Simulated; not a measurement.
# k/2H: the cell at several levels of theory, part 2 of 2


Plane waves.

### Step 3. r2SCAN+rVV10: cell and atoms

Start: the result of step 2.

Contents of input.yaml:

```yaml
crystal:
  lattice:
    - [3.2787426844, 0.0, 0.0]
    - [0.0, 12.7772158795, 0.0]
    - [0.0, 0.0, 5.6801244134]
  atoms:
    - { symbol: Mo, position: [0.5, 0.5, 0.8324196921] }
    - { symbol: W, position: [0.0, 0.0, 0.6666856016] }
    - { symbol: Se, position: [0.0, 0.6314146207, 0.6669514983] }
    - { symbol: Se, position: [0.5, 0.1318395566, 0.8333317627] }
    - { symbol: Se, position: [0.0, 0.3685853793, 0.6669514983] }
    - { symbol: Se, position: [0.5, 0.8681604434, 0.8333317627] }
    - { symbol: W, position: [0.0, 0.5, 0.3343506225] }
    - { symbol: W, position: [0.5, 0.0, 0.1666401565] }
    - { symbol: Se, position: [0.5, 0.6312860773, 0.1662830338] }
    - { symbol: Se, position: [0.0, 0.131841396, 0.3333856539] }
    - { symbol: Se, position: [0.5, 0.3687139227, 0.1662830338] }
    - { symbol: Se, position: [0.0, 0.868158604, 0.3333856539] }
kpoints:
  mp_grid: { grid: [8, 2, 4] }
hamiltonian:
  xc: r2scan
  dispersion: rvv10
scf:
  occupations: { method: fermi_dirac, width: 0.02 }
relax:
  f_tol: 0.005
  cell: {}
```

Output:

```text
Engine: dft, x86_64-unknown-linux-gnu
Pseudopotentials: kind: paw
Pseudopotential: Mo, paw, valence charge 14, recommended cutoff 500 eV (meta_gga), Mo.paw
Pseudopotential: W, paw, valence charge 14, recommended cutoff 500 eV (meta_gga), W.paw
Pseudopotential: Se, paw, valence charge 16, recommended cutoff 500 eV (meta_gga), Se.paw
Functional definition: r2SCAN+rVV10
  parameter k0 = 0.174
  parameter k1 = 0.065
  parameter a1 = 4.9479
  exchange = r2scan_x(k0 = k0, k1 = k1, a1 = a1)
  correlation = r2scan_c + rvv10(11.95, 0.0093)
Crystal: 12 atoms, lattice volume = 237.959 Å³
Basis set: ecut = 500 eV, 5985 PW (Γ), exchange–correlation on 108×432×192 points (64 copies of the dense FFT grid, shifted against one another)
Bands: 111, of which v1, the nominal top of the filled ones, is band 92 counted from 1 (91 counted from 0)
Symmetry: 4 space group operations
Space group: Pmm2 (ITA 25), of the structure as read, at distance tolerance 6.2e-5 Å
k-points: 30 of 64 (time reversal used)
Non-local potential: Mo, projectors of the file, l = 0: 3, l = 1: 2, l = 2: 2, l = 3: 1
Non-local potential: W, projectors of the file, l = 0: 3, l = 1: 2, l = 2: 2, l = 3: 1
Non-local potential: Se, projectors of the file, l = 0: 2, l = 1: 2, l = 2: 3, l = 3: 1
PAW form: soft (Blöchl's): semilocal exchange-correlation on the pseudo side does not see the compensation charge
rVV10 density: all electrons in the spheres
PAW frozen core: Mo, regenerated for the run's functional (the file was generated under x = pbe(κ = 0.804, μ = 0.2195149727645171), c = pbe(β = 0.06672455060314922))
PAW frozen core: W, regenerated for the run's functional (the file was generated under x = pbe(κ = 0.804, μ = 0.2195149727645171), c = pbe(β = 0.06672455060314922))
PAW frozen core: Se, regenerated for the run's functional (the file was generated under x = pbe(κ = 0.804, μ = 0.2195149727645171), c = pbe(β = 0.06672455060314922))
PAW one-centre angular grid: Mo, 590 points (default); XC on 160 Gauss nodes
PAW one-centre angular grid: W, 590 points (default); XC on 160 Gauss nodes
PAW one-centre angular grid: Se, 590 points (default); XC on 160 Gauss nodes
Initial density: superposition of atomic densities (neutral atoms: chi_scale 0, normalization atom), corrected by the library's trained network
Initial wavefunctions: pseudopotential atomic-orbital guess
Functional: x = r2scan, c = r2scan + rvv10(b = 11.95, C = 0.0093); τ floored in thin density (d = 2e-4 eV/Å³)
SCF iter   1: F=—  HF=-79971.788147 eV  |F-HF|=—  |Δ(HF+E_count)|=         —  Δρ=9.99e-3  dr2=5.47e-1  dr2_τ=1.73e-1  ethr=1.77e-3  ⟨swp⟩=6.1  Hψ=11419  notcnv=0  defer=60
preconditioner: auto → Resta (q_TF=auto, 2.614 Å⁻¹)  ε∞=5.9  [insulator: Δε(μ)=0.938 eV  Ē_g=9.236 eV  σ=0.020 eV  W_gap=1.00  n_scr=72 (ndim 8)  ℏωp=20.4 eV  f_vac=0.033  D(μ)=0.00/eV (n_scr^D=0)  ε∞_Penn≈5.9]
SCF iter   2: F=—  HF=-79971.985181 eV  |F-HF|=—  |Δ(HF+E_count)|=   1.97e-1  Δρ=6.64e-3  dr2=1.96e-1  dr2_τ=4.16e-2  ethr=2.97e-4  ⟨swp⟩=2.4  Hψ=5213  notcnv=0  defer=374
SCF iter   3: F=—  HF=-79971.975725 eV  |F-HF|=—  |Δ(HF+E_count)|=   9.46e-3  Δρ=3.17e-3  dr2=1.59e-2  dr2_τ=2.44e-3  ethr=1.07e-4  ⟨swp⟩=2.2  Hψ=3868  notcnv=0  defer=224
automatic band count: iteration 3 solves 106 bands in place of 111: the levels show a gap, and the empty bands left out lie too high to hold charge; the band table lists the bands solved (type scf.n_extra_bands for more)
SCF iter   4: F=—  HF=-79971.985116 eV  |F-HF|=—  |Δ(HF+E_count)|=   9.39e-3  Δρ=1.27e-3  dr2=3.88e-3  dr2_τ=4.39e-4  ethr=8.66e-6  ⟨swp⟩=2.1  Hψ=3990  notcnv=0  defer=224
SCF iter   5: F=—  HF=-79971.986155 eV  |F-HF|=—  |Δ(HF+E_count)|=   1.04e-3  Δρ=2.38e-4  dr2=2.06e-4  dr2_τ=2.76e-5  ethr=2.11e-6  ⟨swp⟩=2.0  Hψ=4156  notcnv=0  defer=224
SCF iter   6: F=—  HF=-79971.986048 eV  |F-HF|=—  |Δ(HF+E_count)|=   1.07e-4  Δρ=1.14e-4  dr2=4.29e-5  dr2_τ=3.45e-6  ethr=1.12e-7  ⟨swp⟩=2.0  Hψ=3855  notcnv=0  defer=224
SCF iter   7: F=—  HF=-79971.986558 eV  |F-HF|=—  |Δ(HF+E_count)|=   5.10e-4  Δρ=4.12e-5  dr2=9.64e-6  dr2_τ=6.04e-7  ethr=2.33e-8  ⟨swp⟩=2.0  Hψ=4250  notcnv=0  defer=224
SCF iter   8: F=—  HF=-79971.986559 eV  |F-HF|=—  |Δ(HF+E_count)|=   5.13e-7  Δρ=1.81e-5  dr2=1.26e-6  dr2_τ=1.51e-7  ethr=5.24e-9  ⟨swp⟩=2.0  Hψ=4012  notcnv=0  defer=224
SCF iter   9: F=—  HF=-79971.986559 eV  |F-HF|=—  |Δ(HF+E_count)|=   2.22e-7  Δρ=1.11e-5  dr2=6.27e-7  dr2_τ=7.15e-8  ethr=6.84e-10  ⟨swp⟩=2.0  Hψ=3942  notcnv=0  defer=224
SCF iter  10: F=-79971.986559 eV  HF=-79971.986559 eV  |F-HF|=3.03e-9  |Δ(HF+E_count)|=   1.40e-8  Δρ=2.83e-6  dr2=2.55e-8  dr2_τ=1.02e-9  ethr=5.43e-11  ⟨swp⟩=3.0  Hψ=10289  notcnv=0
SCF 1 converged in 10 iterations: F = -79971.986559 eV  dr2 = 2.55e-8
relax step   1: F+E_penalty+E_count = -79971.98655899 eV  Δ(F+E_penalty+E_count) = +0.000e0 eV  max|allowed force component| = 3.171e-1 eV/Å  Δτ_max = 0.0000 Å  P = +0.777 GPa  Ω = 237.959 Å³  (10 SCF iters, dr2 threshold 1.00e-7 eV, accepted)
[... from here on, the SCF cycles and remarks between the steps are left out ...]
relax step   2: F+E_penalty+E_count = -79971.59194507 eV  Δ(F+E_penalty+E_count) = +3.946e-1 eV  max|allowed force component| = 9.935e-1 eV/Å  Δτ_max = 0.1734 Å  P = -0.248 GPa  Ω = 266.862 Å³  energy of the carried Pulay correction = -5.352e-3 eV  (10 SCF iters, dr2 threshold 1.20e-6 eV, rejected (line search))
relax step   3: F+E_penalty+E_count = -79972.06193908 eV  Δ(F+E_penalty+E_count) = -7.538e-2 eV  max|allowed force component| = 1.228e-2 eV/Å  Δτ_max = 0.0592 Å  P = -0.018 GPa  Ω = 247.240 Å³  energy of the carried Pulay correction = -1.788e-3 eV  (15 SCF iters, accepted)
relax step   4: F+E_penalty+E_count = -79972.06238359 eV  Δ(F+E_penalty+E_count) = -4.445e-4 eV  max|allowed force component| = 3.752e-3 eV/Å  Δτ_max = 0.0046 Å  P = +0.033 GPa  Ω = 247.760 Å³  energy of the carried Pulay correction = -1.886e-3 eV  (8 SCF iters, dr2 threshold 2.37e-8 eV, accepted)
relax step   5: F+E_penalty+E_count = -79972.06236009 eV  Δ(F+E_penalty+E_count) = +2.349e-5 eV  max|allowed force component| = 5.512e-3 eV/Å  Δτ_max = 0.0012 Å  P = -0.030 GPa  Ω = 248.028 Å³  energy of the carried Pulay correction = -1.937e-3 eV  (8 SCF iters, dr2 threshold 8.77e-9 eV, accepted)
relax step   6: F+E_penalty+E_count = -79972.06237357 eV  Δ(F+E_penalty+E_count) = -1.348e-5 eV  max|allowed force component| = 5.968e-4 eV/Å  Δτ_max = 0.0003 Å  P = -0.002 GPa  Ω = 247.988 Å³  energy of the carried Pulay correction = -1.929e-3 eV  (6 SCF iters, dr2 threshold 1.90e-9 eV, accepted)
relax step   7: F+E_penalty+E_count = -79972.06443350 eV  Δ(F+E_penalty+E_count) = -2.060e-3 eV  max|allowed force component| = 5.097e-4 eV/Å  Δτ_max = 0.0000 Å  P = +0.002 GPa  Ω = 247.988 Å³  stress off target by 4.13e-3 GPa  SCF on the basis re-selected at this cell (its energy is not comparable with the rows above)  (7 SCF iters)
basis re-selected at this cell: Δ(F+E_penalty+E_count) = -2.060e-3 eV, ΔP = +0.004 GPa vs the last step (what re-selecting the basis moved, of the pressure what is left beyond the Pulay correction that the steps carried, after the strain that the cell walked since its last selection, with what the two solves' SCF thresholds leave and, on support functions, any second-order correction that the steps lacked; it is no measure of the basis error at this ecutwfc). This SCF's stress stands 4.13e-3 GPa from its target on what of the cell is left free (relax.cell.stress_tol is 5.00e-2 GPa) and its largest allowed force component is 5.10e-4 eV/Å (relax.f_tol is 5.00e-3 eV/Å): within both
SCF converged after 7 iterations
Free energy (F): -79972.064434 eV
Harris-Foulkes:  -79972.064434 eV  (|F-HF|=2.91e-11)
Internal energy: -79972.064434 eV  (E = F + TS)
E sigma→0 (E₀):  -79972.064434 eV
Fermi energy:    12.792654 eV
--- Per-component energies (eV) ---
  E_band       = -3573.561655
  E_kinetic    = 2748.855997
  E_local      = -23712.157423  (includes V_loc(G=0)·N_el)
  E_nonlocal   = -4612.097324
  E_hartree    = 11339.511542
  E_xc         = -1695.161702
  E_vxc        = -1882.556733  (∫ρ·V_xc dr)
  E_paw        = -44398.997099  (= ΣΔE_a)
  E_vpaw       = 1106.924103  (= ΣTr[D̂ρ^β])
  E_aug_tail   = -0.001776  (compensation charges beyond the density's cutoff)
  E_vtau       = 98.448637  (kinetic-family band-sum trace: ∫τ·v_τ [+ j·A + Jᵃ·Aᵃ] dr)
  E_ewald      = -19625.913437
  E_core_change = -16.103212  (= ΣΔE_core)
  E_smearing   = -0.000000  (= −TS)
  E_closure    = -0.000000  (closes the sum)
  Σ components = -79972.064434   (vs F -79972.064434, Δ=0.00e0)
--- Forces (eV/Å), atoms counted from 1 ---
  atom   1  Mo    -0.00000000     0.00000000    -0.00047612
  atom   2  W      0.00000000     0.00000000    -0.00003265
  atom   3  Se    -0.00000000    -0.00050970     0.00016892
  atom   4  Se     0.00000000    -0.00009630     0.00010837
  atom   5  Se    -0.00000000     0.00050970     0.00016892
  atom   6  Se     0.00000000     0.00009630     0.00010837
  atom   7  W     -0.00000000     0.00000000    -0.00029551
  atom   8  W      0.00000000     0.00000000    -0.00010549
  atom   9  Se    -0.00000000     0.00004305     0.00019718
  atom  10  Se     0.00000000     0.00003642    -0.00001958
  atom  11  Se    -0.00000000    -0.00004305     0.00019718
  atom  12  Se     0.00000000    -0.00003642    -0.00001958
  max |Σ_I F_I| component: 6.45e-9 eV/Å
--- Stress (GPa, compression-positive) ---
        0.000343       0.000000      -0.000000
        0.000000       0.004128      -0.000000
        0.000000      -0.000000       0.002333
  P = ⅓ Tr σ = 0.0023 GPa (0.023 kbar)
--- Band table (eV; the first three rows and the last of 30) ---
  k-point 0: bands = ["-63.9775", "-63.9180", "-63.9069", "-50.9217", "-36.4282", "-36.4279", "-36.4265", "-36.4259", "-36.4108", "-36.4105", "-36.4078", "-36.4075", "-36.4063", "-36.4059", "-36.4059", "-36.4051", "-36.4050", "-36.4048", "-36.4009", "-36.4004", "-36.3967", "-36.3966", "-36.3936", "-36.3919", "-36.3792", "-36.3784", "-36.3771", "-36.3770", "-36.3764", "-36.3764", "-36.3763", "-36.3755", "-36.3755", "-36.3750", "-36.3746", "-36.3745", "-36.3740", "-36.3740", "-36.3620", "-36.3603", "-36.3598", "-36.3594", "-36.3576", "-36.3569", "-27.6794", "-27.6309", "-27.5939", "-27.5571", "-27.5237", "-27.5047", "-27.4933", "-27.4371", "-27.4368", "-24.3183", "-24.2998", "-24.2097", "-3.5289", "-3.2481", "-2.2739", "-1.9085", "-1.4277", "-1.2963", "-1.1689", "-1.0625", "5.0596", "5.2864", "5.6199", "6.1910", "6.5505", "6.7280", "7.2766", "7.9088", "8.6883", "8.7459", "8.8314", "9.4343", "9.4365", "9.4597", "9.4597", "9.5963", "9.7785", "10.5561", "10.5591", "10.6257", "10.6280", "10.8118", "10.8533", "10.9944", "11.0221", "11.0602", "11.2113", "12.2598", "14.1136", "14.4979", "14.5189", "14.8931", "14.9083", "14.9300", "15.0823", "15.0834", "15.1045", "15.1326", "15.3000", "15.3139", "15.5145", "16.2137", "16.6272", "16.6293", "16.7504", "17.1386", "17.4919"]
[... 3 lines left out ...]
--- Relaxed structure (6 steps of the walk, 5 accepted, 1 SCFs on fresh bases) ---
  F+E_penalty+E_count = -79972.06443350 eV   max|allowed force component| = 5.097e-4 eV/Å   (the final SCF, on the basis selected at the relaxed cell)
  cell:  # Å, volume = 247.9877 Å³
    - [3.3012980749077947, -6.3360650430464354e-18, 5.095076229950765e-34]
    - [-2.4691559745370106e-17, 13.13412142494084, 1.687712666168791e-33]
    - [8.82675759204124e-34, 7.502743953235054e-34, 5.71932036212513]
  atoms:
    - { symbol: Mo, position: [0.5, 0.5, 0.8322328080365976] }
    - { symbol: W, position: [-2.230586249084179e-33, -4.5255645996142e-20, 0.6666727358438443] }
    - { symbol: Se, position: [1.0339019310353968e-18, 0.6266352555292216, 0.6664628058530105] }
    - { symbol: Se, position: [0.5, 0.12675685771557707, 0.8333471557701052] }
    - { symbol: Se, position: [-1.0339019310353938e-18, 0.3733647444707784, 0.6664628058530105] }
    - { symbol: Se, position: [0.5, 0.8732431422844232, 0.8333471557701052] }
    - { symbol: W, position: [2.2216744138902586e-33, 0.5, 0.33452047668540574] }
    - { symbol: W, position: [0.5, -4.525564599614204e-20, 0.1666598295171878] }
    - { symbol: Se, position: [0.5, 0.626347589432028, 0.1667795516308205] }
    - { symbol: Se, position: [1.0985191031400643e-18, 0.12676332835800946, 0.33336754675454644] }
    - { symbol: Se, position: [0.5, 0.37365241056797205, 0.1667795516308205] }
    - { symbol: Se, position: [-1.0985191031400704e-18, 0.8732366716419906, 0.33336754675454644] }
```

It took 69 s on 1 × NVIDIA H100 80GB HBM3 with 2 threads of AMD EPYC 7R13 (Zen 3), shared host; peak host memory 1.4 GiB.

Ionic steps:

```
step  energy change (meV/atom)  largest force (eV/Å)  pressure (GPa)  volume (Å³/atom)
   1                       0.0                0.3171            0.78            19.830
  2*                      32.9                0.9935           -0.25            22.238
   3                      -6.3                0.0123           -0.02            20.603
   4                      -6.3                0.0038            0.03            20.647
   5                      -6.3                0.0055           -0.03            20.669
   6                      -6.3                0.0006            0.00            20.666
   7                      -6.5                0.0005            0.00            20.666
```

A star marks a trial step that the optimiser took back.

Step 7 solves the same cell on a plane-wave basis chosen anew, so the energy can jump there without a move.

The table lists every geometry solved, with passes on a fresh basis, whose energies don't compare exactly with the rows above.

|  | before | after | change |
| --- | --- | --- | --- |
| a (Å) | 3.279 | 3.301 | +0.69 % |
| b (Å) | 12.777 | 13.134 | +2.79 % |
| c (Å) | 5.680 | 5.719 | +0.69 % |
| volume (Å³/atom) | 19.830 | 20.666 | +4.21 % |
| shortest distance (Å) | 2.528 | 2.524 | -0.14 % |
| space group | Pmm2 | Pmm2 | same |

### Step 4. Results

The summary covers parts 1 to 2.

| level | a (Å) | b (Å) | c (Å) | volume (Å³/atom) | space group | SCF geometries |
| --- | --- | --- | --- | --- | --- | --- |
| PBE-D3(BJ) | 3.279 | 12.777 | 5.680 | 19.830 | Pmm2 | 8 |
| r2SCAN+rVV10 | 3.301 | 13.134 | 5.719 | 20.666 | Pmm2 | 7 |

What this shows: The first relaxation changed the volume by -7.8 % from the start. PBE-D3(BJ) gives the smallest cell and r2SCAN+rVV10 the largest; they differ by 4.2 % in volume, a mean of 1.4 % in length.
